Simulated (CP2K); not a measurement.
**PBE/DZVP-MOLOPT-SR-GTH (core potential) run of CHFGaN (SMILES N#[C][GaH][F])**

Aim: the vertical ionisation energy of CHFGaN at PBE/DZVP-MOLOPT-SR-GTH (core potential), from 2 runs. 

The calculation is run with CP2K 2026.2.

1 further run of the same task is left out (set aside as unsound or not needed). Runs told in other sessions of the task aren't counted.

### Step 1. Starting point

The species is CHFGaN (5 atoms), meant as a singlet with charge 0. As SMILES, `N#[C][GaH][F]`. The shape is that of a PBE0-D4/def2-TZVP optimisation.

Bond lengths: N1–C2 1.152 Å, C2–Ga3 1.931 Å, Ga3–F4 1.741 Å, Ga3–H5 1.539 Å. Angles: N1–C2–Ga3 177.5°, C2–Ga3–F4 112.3°, C2–Ga3–H5 127.5°, F4–Ga3–H5 120.2°.

### Step 2. A single-point energy at PBE/DZVP-MOLOPT-SR-GTH (core potential)

File molecule.xyz:

```xyz
5

N      1.214000    -1.657200     1.266000
C      0.641000    -0.864700     0.656300
Ga    -0.259700     0.519000    -0.345500
F     -1.724700    -0.053500    -1.092600
H      0.179200     1.982700    -0.525600
```

File job.inp:

```
&global
  project_name job
  run_type ENERGY
  print_level MEDIUM
&end
&force_eval
  method QUICKSTEP
  &dft
    basis_set_file_name BASIS_MOLOPT
    potential_file_name GTH_POTENTIALS
    charge 0
    multiplicity 1
    &qs
      method GPW
      eps_default 1.0E-10
    &end
    &mgrid
      cutoff 400
      rel_cutoff 50
      ngrids 4
    &end
    ! isolated system
    &poisson
      periodic NONE
      poisson_solver MULTIPOLE
    &end
    ! SCF settings
    &scf
      scf_guess ATOMIC
      eps_scf 1.0E-06
      max_scf 80
      added_mos 10
      &diagonalization
        algorithm STANDARD
      &end
      &mixing
        method BROYDEN_MIXING
        alpha 0.3
        nbuffer 4
      &end
    &end
    &xc
      &xc_functional PBE
      &end
    &end
    &print
      &moments
        periodic F
        reference COM
        max_moment 1
      &end
      &mo ON
        energies T
        occupation_numbers T
        ndigits 6
        &each
          qs_scf 0
        &end
        add_last NUMERIC
      &end
      &hirshfeld OFF
      &end
    &end
  &end
  ! atoms, cell and kinds
  &subsys
    &cell
      abc [angstrom] 9.9 10.6 9.4
      periodic NONE
    &end
    &topology
      coord_file_name molecule.xyz
      coord_file_format XYZ
      &center_coordinates
      &end
    &end
    &kind N
      basis_set DZVP-MOLOPT-SR-GTH-q5
      potential GTH-PBE-q5
    &end
    &kind C
      basis_set DZVP-MOLOPT-SR-GTH-q4
      potential GTH-PBE-q4
    &end
    &kind Ga
      basis_set DZVP-MOLOPT-SR-GTH-q13
      potential GTH-PBE-q13
    &end
    &kind F
      basis_set DZVP-MOLOPT-SR-GTH-q7
      potential GTH-PBE-q7
    &end
    &kind H
      basis_set DZVP-MOLOPT-SR-GTH-q1
      potential GTH-PBE-q1
    &end
  &end
&end
```

Started as:

```sh
$ OMP_NUM_THREADS=1 cp2k.psmp job.inp > job.out
```

Standard output:

```text
CP2K| version string:                                       CP2K version 2026.2
[...]
 GLOBAL| Method name                                                        CP2K
[...]
 GLOBAL| Run type                                                         ENERGY
[...]
 DFT| Spin restricted Kohn-Sham (RKS) calculation                            RKS
 DFT| Multiplicity                                                             1
[...]
 DFT| Charge                                                                   0
[...]
 FUNCTIONAL| PBE:
 QS| Method:                                                                 GPW
[...]
 QS| Density cutoff [a.u.]:                                                200.0
[...]
 QS| Relative density cutoff [a.u.]:                                        25.0
[...]
                             - Atoms:                                          5
[...]
                             - Spherical basis functions:                     69
[...]
 Number of electrons:                                                         30
[...]
     1 NoMix/Diag. 0.30E+00    1.3     1.08821836      -114.5407365966 -1.15E+02
[...]
    19 Broy./Diag. 0.30E+00    1.4     0.00000099      -115.0143592817 -1.68E-05
  *** SCF run converged in    19 steps ***
[...]
  Overlap energy of the core charge distribution:               0.00000774303802
  Self energy of the core charge distribution:               -201.20245142689674
  Core Hamiltonian energy:                                     59.07912090241190
  Hartree energy:                                              46.46245193484784
  Exchange-correlation energy:                                -19.35348843506935
  Total energy:                                              -115.01435928166831
[...]
                     Mulliken Population Analysis
 #  Atom  Element  Kind  Atomic population                           Net charge
       1     N        1          5.351373                             -0.351373
       2     C        2          3.740280                              0.259720
       3     Ga       3         12.662897                              0.337103
       4     F        4          7.353037                             -0.353037
       5     H        5          0.892413                              0.107587
 # Total charge                             30.000000                 -0.000000
[...]
  Dipole moment [Debye]
    X=  0.2145462E+00 Y=  0.3160214E+01 Z= -0.8602711E+00  Total=      3.2822322
 ENERGY| Total FORCE_EVAL ( QS ) energy [hartree]           -115.014359281668305
[...]
```

It took 28 s on 1 thread of Intel Xeon 6975P-C (Granite Rapids), shared host; peak memory 1.2 GiB.

### Step 3. The doublet cation at the same level

File qs.inp:

```
&GLOBAL
 PROJECT qs
 RUN_TYPE ENERGY
 PRINT_LEVEL MEDIUM
&END GLOBAL

&FORCE_EVAL
 METHOD Quickstep
 &DFT
  BASIS_SET_FILE_NAME BASIS_MOLOPT
  POTENTIAL_FILE_NAME GTH_POTENTIALS
  CHARGE 1
  MULTIPLICITY 2
  UKS T
  &QS
   METHOD GPW
   EPS_DEFAULT 1.0E-10
  &END QS
  &MGRID
   CUTOFF 400
   REL_CUTOFF 50
   NGRIDS 4
  &END MGRID
  &POISSON
   PERIODIC NONE
   POISSON_SOLVER MULTIPOLE
  &END POISSON
  &SCF
   SCF_GUESS ATOMIC
   EPS_SCF 1.0E-06
   MAX_SCF 40
   &OT
    MINIMIZER DIIS
    PRECONDITIONER FULL_SINGLE_INVERSE
   &END OT
   &OUTER_SCF
    EPS_SCF 1.0E-06
    MAX_SCF 10
   &END OUTER_SCF
  &END SCF
  &XC
   &XC_FUNCTIONAL PBE
   &END XC_FUNCTIONAL
  &END XC
  &PRINT
   &MOMENTS
    PERIODIC F
    REFERENCE COM
    MAX_MOMENT 1
   &END MOMENTS
   &MO_CUBES
    NLUMO 3
    NHOMO -1
    WRITE_CUBE F
   &END MO_CUBES
   &HIRSHFELD OFF
   &END HIRSHFELD
  &END PRINT
 &END DFT
 &SUBSYS
  &CELL
   ABC 9.9 10.6 9.4
   PERIODIC NONE
  &END CELL
  &COORD
   N      1.214000    -1.657200     1.266000
   C      0.641000    -0.864700     0.656300
   Ga    -0.259700     0.519000    -0.345500
   F     -1.724700    -0.053500    -1.092600
   H      0.179200     1.982700    -0.525600
  &END COORD
  &TOPOLOGY
   &CENTER_COORDINATES
   &END CENTER_COORDINATES
  &END TOPOLOGY
  &KIND N
   BASIS_SET DZVP-MOLOPT-SR-GTH-q5
   POTENTIAL GTH-PBE-q5
  &END KIND
  &KIND C
   BASIS_SET DZVP-MOLOPT-SR-GTH-q4
   POTENTIAL GTH-PBE-q4
  &END KIND
  &KIND Ga
   BASIS_SET DZVP-MOLOPT-SR-GTH-q13
   POTENTIAL GTH-PBE-q13
  &END KIND
  &KIND F
   BASIS_SET DZVP-MOLOPT-SR-GTH-q7
   POTENTIAL GTH-PBE-q7
  &END KIND
  &KIND H
   BASIS_SET DZVP-MOLOPT-SR-GTH-q1
   POTENTIAL GTH-PBE-q1
  &END KIND
 &END SUBSYS
&END FORCE_EVAL
```

Started as:

```sh
$ OMP_NUM_THREADS=1 cp2k.psmp qs.inp > qs.out
```

Standard output:

```text
CP2K| version string:                                       CP2K version 2026.2
[...]
 GLOBAL| Method name                                                        CP2K
[...]
 GLOBAL| Run type                                                         ENERGY
[...]
 DFT| Spin unrestricted (spin-polarized) Kohn-Sham calculation               UKS
 DFT| Multiplicity                                                             2
[...]
 DFT| Charge                                                                   1
[...]
 FUNCTIONAL| PBE:
 QS| Method:                                                                 GPW
[...]
 QS| Density cutoff [a.u.]:                                                200.0
[...]
 QS| Relative density cutoff [a.u.]:                                        25.0
[...]
                             - Atoms:                                          5
[...]
                             - Spherical basis functions:                     69
[...]
 Number of electrons:                                                         15
[...]
     1 OT DIIS     0.80E-01    2.1     0.12564844      -111.5561895783 -1.12E+02
[...]
    33 OT DIIS     0.80E-01    2.5     0.00000081      -114.5822840228 -9.21E-10
  *** SCF run converged in    33 steps ***
[...]
  Overlap energy of the core charge distribution:               0.00000774303802
  Self energy of the core charge distribution:               -201.20245142689674
  Core Hamiltonian energy:                                     58.67006215146633
  Hartree energy:                                              46.93403861141611
  Exchange-correlation energy:                                -18.98394110181183
  Total energy:                                              -114.58228402278809
[...]
                     Mulliken Population Analysis
 #  Atom  Element  Kind  Atomic population (alpha,beta) Net charge  Spin moment
       1     N        1         2.727643     2.309375    -0.037018     0.418268
       2     C        2         1.869702     1.808569     0.321728     0.061133
       3     Ga       3         6.196539     6.116906     0.686555     0.079632
       4     F        4         3.701774     3.453093    -0.154867     0.248682
       5     H        5         0.504342     0.312056     0.183602     0.192285
 # Total charge and spin       15.000000    14.000000     1.000000     1.000000
[...]
  Dipole moment [Debye]
    X=  0.1989337E+01 Y=  0.2214012E+01 Z=  0.5571345E+00  Total=      3.0281524
[...]
 HOMO - LUMO gap [eV] :    0.594776
 ENERGY| Total FORCE_EVAL ( QS ) energy [hartree]           -114.582284022788087
[...]
```

Run time: 3 min. Hardware: 1 thread of Intel Xeon 6975P-C (Granite Rapids), shared host; peak memory 1 GiB.

### Step 4. Results

Level: PBE/DZVP-MOLOPT-SR-GTH (core potential).

```
                                          quantity          value
                      singlet CHFGaN: total energy  -115.01436 Eh
                     singlet CHFGaN: dipole moment         3.28 D
                       singlet CHFGaN: HOMO energy       -8.47 eV
                       singlet CHFGaN: LUMO energy       -3.33 eV
                     singlet CHFGaN: HOMO–LUMO gap        5.14 eV
                      doublet cation: total energy  -114.58228 Eh
doublet cation: HOMO energy (highest over α and β)      -15.62 eV
 doublet cation: LUMO energy (lowest over α and β)      -15.02 eV
                              doublet cation: ⟨S²⟩          0.756
vertical ionisation energy (to the doublet cation)      11.757 eV
```

**Reading.** The vertical ionisation energy comes to 11.76 eV (271 kcal/mol). The negative HOMO energy of the first species, 8.47 eV, lies 3.28 eV below that difference.
